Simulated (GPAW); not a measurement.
The system is Zr3MoC.

```
CELL_PARAMETERS angstrom
4.94251 0.00000 0.00000
0.00000 4.94251 0.00000
0.00000 0.00000 4.94251
ATOMIC_POSITIONS crystal
Zr 0.50000 0.00000 0.00000
Zr 0.00000 0.50000 0.00000
Zr 0.00000 0.00000 0.50000
Mo 0.00000 0.00000 0.00000
C 0.50000 0.50000 0.50000
```

The cell was built by a generator and needn't be a form met in nature.

* Program: GPAW 26.7.0
* Task: relaxation of cell and atoms
* Functional: LDA
* Potentials or basis: the program's PAW data sets (release 1.2.1) made for this functional
* Cutoff: 800 eV
* Basis: pw
* k mesh: 5 × 5 × 5
* Occupations: fermi-dirac, width 0.05 eV
* Spin: no spin polarisation

At the start: pressure -5.4 GPa; volume 24.15 Å³/atom.

Question: How do energy, volume and symmetry change on relaxing?

Answer: Over 4 steps the energy falls by 29.2 meV/atom and the volume is 22.47 Å³/atom (-6.9 %); space group Pm-3m (No. 221, to 0.05 Å).

The path:
| step | energy change (eV) | largest force (eV/Å) | pressure (GPa) | volume (Å³) |
| --- | --- | --- | --- | --- |
| 1 | 0.0000 | 0.0000 | -5.37 | 120.74 |
| 2 | -0.0268 | 0.0000 | -4.91 | 119.90 |
| 3 | -0.1460 | 0.0000 | 0.24 | 112.03 |
| 4 | -0.1462 | 0.0000 | -0.01 | 112.36 |

Final structure:
```yaml
crystal:
  lattice:
    - [4.82545, 0.00000, 0.00000]
    - [0.00000, 4.82545, 0.00000]
    - [0.00000, 0.00000, 4.82545]
  atoms:
    - { symbol: Zr, position: [0.50000, 0.00000, 0.00000] }
    - { symbol: Zr, position: [0.00000, 0.50000, 0.00000] }
    - { symbol: Zr, position: [0.00000, 0.00000, 0.50000] }
    - { symbol: Mo, position: [0.00000, 0.00000, 0.00000] }
    - { symbol: C, position: [0.50000, 0.50000, 0.50000] }
```

Caveat: the real-space grid changes only in steps as the cell moves.

The LDA cell relaxation behind this (5 atoms in its input) took 4.5 min on one thread of Arm Neoverse V1. The host was shared with other jobs, which can slow a run.
